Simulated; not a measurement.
# Al2C: a trial structure relaxed

Where does Al2C go from the start given, MoSi2 (C11b) type (I4/mmm, No. 139)?

Method: DFT PBE, scalar-relativistic, plane waves, PAW.

5 further runs of the same task are left out: 5 set aside as unsound or not needed.

## (1) The starting structure

It takes space group I4/mmm (No. 139, tetragonal). The conventional cell has a = 3.093 Å, b = 3.093 Å, c = 7.588 Å, α = 90.00°, β = 90.00°, γ = 90.00°. Al (site symmetry 4mm) has 5 Al at 2.50 to 2.54 Å and 5 C at 2.52 to 2.54 Å as nearest neighbours. C (site symmetry 4/mmm) is surrounded by 10 Al at 2.52 to 2.54 Å.

As a file:

```xyz
3
Lattice="-1.5466 1.5466 3.7941 1.5466 -1.5466 3.7941 1.5466 1.5466 -3.7941" Properties=species:S:1:pos:R:3 pbc="T T T"
Al    0.0000    0.0000    5.0462
Al    0.0000    0.0000    2.5421
C     0.0000    0.0000    0.0000
```

This is candidate A: MoSi2 (C11b) type (I4/mmm, No. 139).

## (2) A first look at the start (candidate A)

input.yaml reads:

```yaml
crystal:
  lattice:
    - [-1.546645033, 1.546645033, 3.7941135966]
    - [1.546645033, -1.546645033, 3.7941135966]
    - [1.546645033, 1.546645033, -3.7941135966]
  atoms:
    - { symbol: Al, position: [0.665, 0.665, 0.0] }
    - { symbol: Al, position: [0.335, 0.335, 0.0] }
    - { symbol: C, position: [0.0, 0.0, 0.0] }
basis:
  ecutwfc: 420
kpoints:
  mp_grid: { grid: [8, 8, 8] }
hamiltonian:
  xc: pbe
scf:
  occupations: { method: gaussian, width: 0.1 }
  lower_state_search: "off"
output:
  forces: true
  stress: true
  eigenvalues: true
```

Launch:

```sh
$ dft run input.yaml --threads 1 --pin off --max-ram 2560MiB --backend cpu --events-out ev --progress --plain --runs-dir out
```

Output, cut to the lines that bear on the results:

```text
[...]
SCF converged after 6 iterations
Free energy (F): -1322.460055 eV
[...]
E sigma→0 (E₀):  -1322.458091 eV
Entropy (-TS):   -0.003927 eV (-1.309 meV/atom)
Fermi energy:    9.195466 eV
[...]
--- Forces (eV/Å), atoms counted from 1 ---
  atom   1  Al     0.00000000    -0.00000000    -1.62688910
  atom   2  Al    -0.00000000    -0.00000000     1.62688910
  atom   3  C     -0.00000000    -0.00000000    -0.00000000
[...]
--- Stress (GPa, compression-positive) ---
       -0.753738       0.000000       0.000000
        0.000000      -0.753738      -0.000000
        0.000000      -0.000000       3.344864
  P = ⅓ Tr σ = 0.6125 GPa (6.125 kbar)
--- Band table (eV; the first three rows and the last of 59) ---
  k-point 0: bands = ["-4.5061", "4.4695", "5.0214", "8.7865", "8.7865", "10.7444", "13.0279", "13.0279", "14.0087"]
[...]
```

Wall time 2.4 s (1 thread of Arm Neoverse N1, shared host); peak memory 0.28 GiB.

From the probe: pressure 0.6 GPa, largest force 1.63 eV/Å, gap on this mesh none (metal). Stress or forces are large, so a loose relaxation on a coarse mesh comes first.

## (3) Coarse relaxation (candidate A)

Edit input.yaml of step 2 so:

```diff
@@ -22 +22,6 @@
   eigenvalues: true
+relax:
+  adjacent_minimum: "off"
+  f_tol: 0.04
+  max_steps: 70
+  cell: { stress_tol: 0.4 }
```

Launch:

```sh
$ dft run input.yaml --threads 1 --pin off --max-ram 2560MiB --backend cpu --events-out ev --progress --plain --runs-dir out
```

Output:

```text
Warning: RAYON_NUM_THREADS=1 ignored (pool sized by the plan → 1); use --threads N
basis.fft_grid_basis auto: the FFT boxes are laid along the combinations [[1, 0, 1], [0, 1, 1], [0, 0, 1]] of the cell's own vectors, 3.093, 3.093 and 4.379 Å long. The dense box has 24×24×30 points. Along the cell's own vectors, as sized, it would have 30×30×30, 1.56 times as many. Of the 16 symmetry operations that the crystal satisfies within crystal.symmetry.tolerance (time reversal apart; of a slab, those that keep its plane) the dense box along the cell's own vectors carries 16, and the one as laid loses 12 of those. basis.fft_grid_basis: typed keeps the cell's own vectors: state it where this run's energies or levels are differenced outside the engine with another run's, or held beside a run that keeps those vectors.
Engine: dft, aarch64-unknown-linux-gnu
Pseudopotentials: kind: paw
Pseudopotential: Al, paw, valence charge 3, recommended cutoff 420 eV (normal), Al.paw
Pseudopotential: C, paw, valence charge 4, recommended cutoff 420 eV (normal), C.paw
Functional definition: PBE
  parameter kappa = 0.804
  parameter beta = 0.06672455060314922
  exchange = pbe_x(kappa = kappa, mu = beta*pi^2/3)
  correlation = pbe_c(beta = beta)
Crystal: 3 atoms, lattice volume = 36.304 Å³
Basis set: ecut = 420 eV, 761 PW (Γ), FFT grids on a1+a3, a2+a3, a3, exchange–correlation on 48×48×60 points (8 copies of the dense FFT grid, shifted against one another)
Bands: 9, of which v1, the nominal top of the filled ones, is band 5 counted from 1 (4 counted from 0)
Symmetry: 16 space group operations
Space group: I4/mmm (ITA 139), of the structure as read, at distance tolerance 3.3e-5 Å
k-points: 59 of 512
Non-local potential: Al, projectors of the file, l = 0: 2, l = 1: 2, l = 2: 1
Non-local potential: C, projectors of the file, l = 0: 2, l = 1: 2, l = 2: 1
PAW form: soft (Blöchl's): semilocal exchange-correlation on the pseudo side does not see the compensation charge
PAW one-centre angular grid: Al, 110 points (default); XC on 64 Gauss nodes
PAW one-centre angular grid: C, 110 points (default); XC on 64 Gauss nodes
Initial density: superposition of atomic densities (neutral atoms: chi_scale 0, normalization atom), corrected by the library's trained network
Initial wavefunctions: pseudopotential atomic-orbital guess
Functional: x = pbe(κ = 0.804, μ = 0.2195149727645171), c = pbe(β = 0.06672455060314922)
SCF iter   1: F=—  HF=-1322.461009 eV  |F-HF|=—  |Δ(HF+E_count)|=         —  Δρ=3.15e-3  dr2=5.92e-3  ethr=1.77e-3  ⟨swp⟩=5.2  Hψ=3789  notcnv=0
preconditioner: auto → Kerker (q_TF=auto, 2.201 Å⁻¹)  [metal: Δε(μ)=0.060 eV  Ē_g=9.070 eV  σ=0.100 eV  W_gap=0.30  n_scr=10 (ndim 8)  ℏωp=19.5 eV  f_vac=0.000  D(μ)=0.69/eV (n_scr^D=2)]
SCF iter   2: F=—  HF=-1322.460060 eV  |F-HF|=—  |Δ(HF+E_count)|=   9.49e-4  Δρ=1.19e-3  dr2=3.45e-4  ethr=5.92e-5  ⟨swp⟩=1.0  Hψ=1003  notcnv=0
SCF iter   3: F=—  HF=-1322.460068 eV  |F-HF|=—  |Δ(HF+E_count)|=   8.65e-6  Δρ=6.22e-4  dr2=9.52e-5  ethr=3.45e-6  ⟨swp⟩=1.0  Hψ=519  notcnv=0
SCF iter   4: F=—  HF=-1322.460055 eV  |F-HF|=—  |Δ(HF+E_count)|=   1.32e-5  Δρ=4.94e-5  dr2=7.20e-7  ethr=9.52e-7  ⟨swp⟩=1.8  Hψ=682  notcnv=0
iter 5 did not close the SCF: its close was put off for the readings that it lacked (scf_convergence_deferred on its scf_iter line)
SCF iter   5: F=-1322.460055 eV  HF=-1322.460055 eV  |F-HF|=4.08e-9  |Δ(HF+E_count)|=   4.69e-7  Δρ=7.62e-6  dr2=1.64e-8  ethr=7.20e-9  ⟨swp⟩=2.1  Hψ=762  notcnv=0
SCF iter   6: F=-1322.460055 eV  HF=-1322.460055 eV  |F-HF|=1.24e-10  |Δ(HF+E_count)|=   2.77e-9  Δρ=1.52e-6  dr2=7.01e-10  ethr=1.64e-10  ⟨swp⟩=2.5  Hψ=1805  notcnv=0
SCF 1 converged in 6 iterations: F = -1322.460055 eV  dr2 = 7.01e-10
relax step   1: F+E_penalty+E_count = -1322.46005480 eV  Δ(F+E_penalty+E_count) = +0.000e0 eV  max|allowed force component| = 1.627e0 eV/Å  Δτ_max = 0.0000 Å  P = +0.612 GPa  Ω = 36.304 Å³  (6 SCF iters, dr2 threshold 1.00e-7 eV, accepted)
Crystal: 3 atoms, lattice volume = 35.941 Å³
Basis set: ecut = 420 eV, 713 PW (Γ), FFT grids on a1+a3, a2+a3, a3, exchange–correlation on 48×48×60 points (8 copies of the dense FFT grid, shifted against one another)
Initial density: handed on by an earlier stage of this run
Initial wavefunctions: those handed on with the density
iter 1 solved again at ethr=3.07e-4 eV; its pass at ethr=3.10e-3 eV (dr2=3.07e-2 eV) is discarded
SCF iter   1: F=—  HF=-1322.689295 eV  |F-HF|=—  |Δ(HF+E_count)|=         —  Δρ=6.81e-3  dr2=3.23e-2  ethr=3.07e-4  ⟨swp⟩=1.0  Hψ=4584  notcnv=0
preconditioner: auto → none  [metal: Δε(μ)=0.105 eV  Ē_g=9.217 eV  σ=0.100 eV  W_gap=0.47  n_scr=2 (ndim 8)  ℏωp=19.6 eV  f_vac=0.000  D(μ)=0.91/eV (n_scr^D=2)]
SCF iter   2: F=—  HF=-1322.681641 eV  |F-HF|=—  |Δ(HF+E_count)|=   7.65e-3  Δρ=1.50e-3  dr2=6.96e-4  ethr=3.07e-4  ⟨swp⟩=1.9  Hψ=738  notcnv=0
SCF iter   3: F=—  HF=-1322.681552 eV  |F-HF|=—  |Δ(HF+E_count)|=   8.87e-5  Δρ=6.24e-4  dr2=1.07e-4  ethr=6.96e-6  ⟨swp⟩=1.4  Hψ=590  notcnv=0
SCF iter   4: F=—  HF=-1322.681586 eV  |F-HF|=—  |Δ(HF+E_count)|=   3.45e-5  Δρ=8.16e-5  dr2=1.13e-6  ethr=1.07e-6  ⟨swp⟩=1.7  Hψ=693  notcnv=0
iter 5 did not close the SCF: its close was put off for the readings that it lacked (scf_convergence_deferred on its scf_iter line)
SCF iter   5: F=-1322.681587 eV  HF=-1322.681587 eV  |F-HF|=3.58e-9  |Δ(HF+E_count)|=   5.24e-7  Δρ=9.71e-6  dr2=1.60e-8  ethr=1.13e-8  ⟨swp⟩=2.0  Hψ=727  notcnv=0
SCF iter   6: F=-1322.681587 eV  HF=-1322.681587 eV  |F-HF|=5.21e-11  |Δ(HF+E_count)|=   6.43e-9  Δρ=8.02e-7  dr2=9.64e-11  ethr=1.60e-10  ⟨swp⟩=1.6  Hψ=1595  notcnv=0
SCF 2 converged in 6 iterations: F = -1322.681587 eV  dr2 = 9.64e-11
relax step   2: F+E_penalty+E_count = -1322.68158699 eV  Δ(F+E_penalty+E_count) = -2.215e-1 eV  max|allowed force component| = 9.137e-1 eV/Å  Δτ_max = 0.0659 Å  P = +0.094 GPa  Ω = 35.941 Å³  energy of the carried Pulay correction = +4.771e-4 eV  (6 SCF iters, dr2 threshold 3.00e-7 eV, accepted)
Crystal: 3 atoms, lattice volume = 35.109 Å³
Basis set: ecut = 420 eV, 681 PW (Γ), FFT grids on a1+a3, a2+a3, a3, exchange–correlation on 48×48×60 points (8 copies of the dense FFT grid, shifted against one another)
iter 1 solved again at ethr=2.37e-3 eV; its pass at ethr=3.10e-3 eV (dr2=2.37e-1 eV) is discarded
SCF iter   1: F=—  HF=-1323.027677 eV  |F-HF|=—  |Δ(HF+E_count)|=         —  Δρ=1.74e-2  dr2=2.37e-1  ethr=2.37e-3  ⟨swp⟩=1.0  Hψ=4613  notcnv=0
preconditioner: auto → none  [metal: Δε(μ)=0.052 eV  Ē_g=9.574 eV  σ=0.100 eV  W_gap=0.28  n_scr=2 (ndim 8)  ℏωp=19.8 eV  f_vac=0.000  D(μ)=0.77/eV (n_scr^D=2)]
SCF iter   2: F=—  HF=-1322.977123 eV  |F-HF|=—  |Δ(HF+E_count)|=   5.06e-2  Δρ=2.99e-3  dr2=3.77e-3  ethr=2.37e-3  ⟨swp⟩=2.7  Hψ=919  notcnv=0
SCF iter   3: F=—  HF=-1322.976284 eV  |F-HF|=—  |Δ(HF+E_count)|=   8.39e-4  Δρ=1.51e-3  dr2=8.46e-4  ethr=3.77e-5  ⟨swp⟩=1.4  Hψ=958  notcnv=0  defer=1
SCF iter   4: F=—  HF=-1322.976231 eV  |F-HF|=—  |Δ(HF+E_count)|=   5.31e-5  Δρ=3.54e-4  dr2=2.48e-5  ethr=8.46e-6  ⟨swp⟩=1.9  Hψ=730  notcnv=0  defer=1
SCF iter   5: F=—  HF=-1322.976194 eV  |F-HF|=—  |Δ(HF+E_count)|=   3.71e-5  Δρ=5.11e-5  dr2=1.70e-6  ethr=2.48e-7  ⟨swp⟩=2.1  Hψ=740  notcnv=0  defer=1
SCF iter   6: F=-1322.976194 eV  HF=-1322.976194 eV  |F-HF|=2.40e-9  |Δ(HF+E_count)|=   2.14e-7  Δρ=4.93e-6  dr2=3.79e-9  ethr=3.00e-9  ⟨swp⟩=5.2  Hψ=2595  notcnv=0
SCF 3 converged in 6 iterations: F = -1322.976194 eV  dr2 = 3.79e-9
relax step   3: F+E_penalty+E_count = -1322.97619391 eV  Δ(F+E_penalty+E_count) = -2.946e-1 eV  max|allowed force component| = 2.581e-1 eV/Å  Δτ_max = 0.0997 Å  P = +2.325 GPa  Ω = 35.109 Å³  energy of the carried Pulay correction = +1.587e-3 eV  (6 SCF iters, dr2 threshold 3.00e-7 eV, accepted)
[... from here on, the SCF cycles and remarks between the steps are left out ...]
relax step   4: F+E_penalty+E_count = -1323.17930108 eV  Δ(F+E_penalty+E_count) = -2.031e-1 eV  max|allowed force component| = 3.204e-1 eV/Å  Δτ_max = 0.0382 Å  P = +2.889 GPa  Ω = 34.873 Å³  energy of the carried Pulay correction = +1.907e-3 eV  (6 SCF iters, dr2 threshold 3.00e-7 eV, accepted)
relax step   5: F+E_penalty+E_count = -1323.32696010 eV  Δ(F+E_penalty+E_count) = -1.477e-1 eV  max|allowed force component| = 1.495e-1 eV/Å  Δτ_max = 0.0189 Å  P = +2.381 GPa  Ω = 34.966 Å³  energy of the carried Pulay correction = +1.781e-3 eV  (6 SCF iters, dr2 threshold 3.00e-7 eV, accepted)
relax step   6: F+E_penalty+E_count = -1323.43943033 eV  Δ(F+E_penalty+E_count) = -1.125e-1 eV  max|allowed force component| = 2.995e-1 eV/Å  Δτ_max = 0.0159 Å  P = +0.214 GPa  Ω = 35.544 Å³  energy of the carried Pulay correction = +1.004e-3 eV  (6 SCF iters, dr2 threshold 3.00e-7 eV, accepted)
relax step   7: F+E_penalty+E_count = -1323.49020712 eV  Δ(F+E_penalty+E_count) = -5.078e-2 eV  max|allowed force component| = 3.703e-1 eV/Å  Δτ_max = 0.0005 Å  P = +0.105 GPa  Ω = 35.361 Å³  energy of the carried Pulay correction = +1.248e-3 eV  (6 SCF iters, dr2 threshold 3.00e-7 eV, accepted)
relax step   8: F+E_penalty+E_count = -1323.49503604 eV  Δ(F+E_penalty+E_count) = -4.829e-3 eV  max|allowed force component| = 1.387e-1 eV/Å  Δτ_max = 0.0363 Å  P = -3.462 GPa  Ω = 35.927 Å³  energy of the carried Pulay correction = +4.944e-4 eV  (6 SCF iters, dr2 threshold 3.00e-7 eV, accepted)
relax step   9: F+E_penalty+E_count = -1323.50639385 eV  Δ(F+E_penalty+E_count) = -1.136e-2 eV  max|allowed force component| = 3.001e-2 eV/Å  Δτ_max = 0.0076 Å  P = -0.671 GPa  Ω = 35.228 Å³  energy of the carried Pulay correction = +1.427e-3 eV  (6 SCF iters, dr2 threshold 3.00e-7 eV, accepted)
relax step  10: F+E_penalty+E_count = -1323.50724636 eV  Δ(F+E_penalty+E_count) = -8.525e-4 eV  max|allowed force component| = 2.243e-4 eV/Å  Δτ_max = 0.0036 Å  P = +0.067 GPa  Ω = 35.000 Å³  energy of the carried Pulay correction = +1.735e-3 eV  (6 SCF iters, dr2 threshold 3.00e-7 eV, accepted)
relax step  11: F+E_penalty+E_count = -1323.56476875 eV  Δ(F+E_penalty+E_count) = -5.752e-2 eV  max|allowed force component| = 6.233e-3 eV/Å  Δτ_max = 0.0000 Å  P = +1.111 GPa  Ω = 35.000 Å³  stress off target by 3.03e0 GPa  SCF on the basis re-selected at this cell (its energy is not comparable with the rows above)  (6 SCF iters)
relax step  12: F+E_penalty+E_count = -1323.56695799 eV  Δ(F+E_penalty+E_count) = -2.189e-3 eV  max|allowed force component| = 8.313e-3 eV/Å  Δτ_max = 0.0038 Å  P = +0.120 GPa  Ω = 35.307 Å³  energy of the carried Pulay correction = -3.757e-4 eV  (6 SCF iters, dr2 threshold 3.00e-7 eV, accepted)
relax step  13: F+E_penalty+E_count = -1323.56707582 eV  Δ(F+E_penalty+E_count) = -1.178e-4 eV  max|allowed force component| = 9.444e-4 eV/Å  Δτ_max = 0.0007 Å  P = +0.009 GPa  Ω = 35.327 Å³  energy of the carried Pulay correction = -3.950e-4 eV  (6 SCF iters, dr2 threshold 3.00e-7 eV, accepted)
iter 1 solved again at ethr=1.61e-8 eV; its pass at ethr=3.10e-3 eV (dr2=1.61e-6 eV) is discarded
SCF iter   1: F=—  HF=-1323.567526 eV  |F-HF|=—  |Δ(HF+E_count)|=         —  Δρ=3.41e-5  dr2=6.68e-8  ethr=1.61e-8  ⟨swp⟩=3.0  Hψ=5275  notcnv=0
preconditioner: auto → none  [metal: Δε(μ)=0.097 eV  Ē_g=9.713 eV  σ=0.100 eV  W_gap=0.47  n_scr=2 (ndim 8)  ℏωp=19.8 eV  f_vac=0.000  D(μ)=1.20/eV (n_scr^D=10)]
SCF iter   2: F=—  HF=-1323.567501 eV  |F-HF|=—  |Δ(HF+E_count)|=   2.46e-5  Δρ=1.69e-5  dr2=1.25e-8  ethr=6.68e-10  ⟨swp⟩=2.1  Hψ=802  notcnv=0
SCF iter   3: F=—  HF=-1323.567501 eV  |F-HF|=—  |Δ(HF+E_count)|=   5.85e-8  Δρ=3.29e-6  dr2=6.59e-9  ethr=1.25e-10  ⟨swp⟩=2.0  Hψ=817  notcnv=0
iter 4 did not close the SCF: its close was put off for the readings that it lacked (scf_convergence_deferred on its scf_iter line)
SCF iter   4: F=-1323.567501 eV  HF=-1323.567501 eV  |F-HF|=1.29e-10  |Δ(HF+E_count)|=  6.25e-11  Δρ=9.50e-7  dr2=9.09e-11  ethr=6.59e-11  ⟨swp⟩=1.6  Hψ=636  notcnv=0
iter 5 did not close the SCF: its close was put off for the readings that it lacked (scf_convergence_deferred on its scf_iter line)
SCF iter   5: F=-1323.567501 eV  HF=-1323.567501 eV  |F-HF|=2.50e-12  |Δ(HF+E_count)|=  1.59e-10  Δρ=1.37e-7  dr2=6.46e-12  ethr=1.00e-12  ⟨swp⟩=2.6  Hψ=800  notcnv=0
SCF iter   6: F=-1323.567501 eV  HF=-1323.567501 eV  |F-HF|=0.00e0  |Δ(HF+E_count)|=  1.14e-12  Δρ=1.95e-8  dr2=5.86e-14  ethr=1.00e-12  ⟨swp⟩=1.2  Hψ=1311  notcnv=0
SCF 14 converged in 6 iterations: F = -1323.567501 eV  dr2 = 5.86e-14
relax step  14: F+E_penalty+E_count = -1323.56750125 eV  Δ(F+E_penalty+E_count) = -4.254e-4 eV  max|allowed force component| = 7.136e-4 eV/Å  Δτ_max = 0.0000 Å  P = +0.028 GPa  Ω = 35.327 Å³  stress off target by 3.59e-2 GPa  SCF on the basis re-selected at this cell (its energy is not comparable with the rows above)  (6 SCF iters)
basis re-selected at this cell: Δ(F+E_penalty+E_count) = -4.254e-4 eV, ΔP = +0.019 GPa vs the last step (what re-selecting the basis moved, of the pressure what is left beyond the Pulay correction that the steps carried, after the strain that the cell walked since its last selection, with what the two solves' SCF thresholds leave and, on support functions, any second-order correction that the steps lacked; it is no measure of the basis error at this ecutwfc). This SCF's stress stands 3.59e-2 GPa from its target on what of the cell is left free (relax.cell.stress_tol is 4.00e-1 GPa) and its largest allowed force component is 7.14e-4 eV/Å (relax.f_tol is 4.00e-2 eV/Å): within both
SCF converged after 6 iterations
Free energy (F): -1323.567501 eV
Harris-Foulkes:  -1323.567501 eV  (|F-HF|=0.00e0)
Internal energy: -1323.561522 eV  (E = F + TS)
E sigma→0 (E₀):  -1323.564511 eV
Entropy (-TS):   -0.005980 eV (-1.993 meV/atom)
Fermi energy:    9.570825 eV
--- Per-component energies (eV) ---
  E_band       = 39.998336
  E_kinetic    = 133.257704
  E_local      = -90.035936  (includes V_loc(G=0)·N_el)
  E_nonlocal   = 47.271252
  E_hartree    = 40.263274
  E_xc         = -128.234266
  E_vxc        = -118.471746  (∫ρ·V_xc dr)
  E_paw        = -1032.774491  (= ΣΔE_a)
  E_vpaw       = -12.549487  (= ΣTr[D̂ρ^β])
  E_aug_tail   = 0.000002  (compensation charges beyond the density's cutoff)
  E_ewald      = -293.309061
  E_smearing   = -0.005980  (= −TS)
  E_closure    = 0.000000  (closes the sum)
  Σ components = -1323.567501   (vs F -1323.567501, Δ=0.00e0)
--- Forces (eV/Å), atoms counted from 1 ---
  atom   1  Al     0.00000000    -0.00000000    -0.00071364
  atom   2  Al     0.00000000     0.00000000     0.00071364
  atom   3  C      0.00000000     0.00000000     0.00000000
  max |Σ_I F_I| component: 1.04e-17 eV/Å
--- Stress (GPa, compression-positive) ---
        0.023872       0.000000      -0.000000
        0.000000       0.023872       0.000000
        0.000000       0.000000       0.035876
  P = ⅓ Tr σ = 0.0279 GPa (0.279 kbar)
--- Band table (eV; the first three rows and the last of 59) ---
  k-point 0: bands = ["-5.0392", "2.2620", "2.3480", "9.9402", "9.9402", "14.9081", "15.7161", "17.1049", "17.2475"]
  k-point 1: bands = ["-4.4941", "2.8194", "2.9004", "8.3964", "8.4765", "13.7098", "14.6094", "16.6421", "17.0706"]
  k-point 2: bands = ["-2.9115", "4.3765", "4.4563", "6.2765", "6.4250", "10.8702", "12.3156", "15.6843", "16.3054"]
  k-point 58: bands = ["-4.6667", "-0.7775", "7.8324", "9.8912", "9.8912", "10.5207", "14.8964", "15.6684", "19.4305"]
--- Relaxed structure (12 steps of the walk, 12 accepted, 2 SCFs on fresh bases) ---
  F+E_penalty+E_count = -1323.56750125 eV   max|allowed force component| = 7.136e-4 eV/Å   (the final SCF, on the basis selected at the relaxed cell)
  cell:  # Å, volume = 35.3272 Å³
    - [-1.3537096888666864, 1.3537096888666866, 4.819452990226353]
    - [1.3537096888666864, -1.3537096888666866, 4.819452990226353]
    - [1.3537096888666864, 1.3537096888666866, -4.819452990226353]
  atoms:
    - { symbol: Al, position: [0.6373342310954178, 0.6373342310954178, 2.3102821593564978e-33] }
    - { symbol: Al, position: [0.36266576890458224, 0.36266576890458224, 1.4740531713239826e-33] }
    - { symbol: C, position: [-1.8264763848961195e-18, -1.8264763848961207e-18, -1.0231808081919442e-33] }
```

Wall time 40 s (1 thread of Arm Neoverse N1, shared host); peak memory 0.3 GiB.

The steps of the relaxation:

| step | E - E(step 1) (eV/cell) | largest force component (eV/Å) | pressure (GPa) | volume (Å³) |
| --- | --- | --- | --- | --- |
| 1 | 0.0000 | 1.6269 | 0.61 | 36.30 |
| 2 | -0.2215 | 0.9137 | 0.09 | 35.94 |
| 3 | -0.5161 | 0.2581 | 2.32 | 35.11 |
| 4 | -0.7192 | 0.3204 | 2.89 | 34.87 |
| 5 | -0.8669 | 0.1495 | 2.38 | 34.97 |
| 6 | -0.9794 | 0.2995 | 0.21 | 35.54 |
| 7 | -1.0302 | 0.3703 | 0.11 | 35.36 |
| 8 | -1.0350 | 0.1387 | -3.46 | 35.93 |
| 9 | -1.0463 | 0.0300 | -0.67 | 35.23 |
| 10 | -1.0472 | 0.0002 | 0.07 | 35.00 |
| 11 | -1.1047 | 0.0062 | 1.11 | 35.00 |
| 12 | -1.1069 | 0.0083 | 0.12 | 35.31 |
| 13 | -1.1070 | 0.0009 | 0.01 | 35.33 |
| 14 | -1.1074 | 0.0007 | 0.03 | 35.33 |

Step 1 is the start. Steps 11, 14 each repeat the geometry before them on a plane-wave basis chosen anew, so the energy can jump there without any move.

Lengths and angles in the start's conventional setting:

|  | before | after | change |
| --- | --- | --- | --- |
| a (Å) | 3.093 | 2.707 | -12.5 % |
| b (Å) | 3.093 | 2.707 | -12.5 % |
| c (Å) | 7.588 | 9.639 | +27.0 % |
| volume (Å³/atom) | 12.10 | 11.78 | -2.7 % |
| shortest distance (Å) | 2.504 | 2.328 | -7.1 % |
| space group (0.01 Å) | I4/mmm | I4/mmm | same |

Forces and stress were held to the start's 16 operations: a distortion of lower symmetry was not tested.

[end of part 1 of 2]
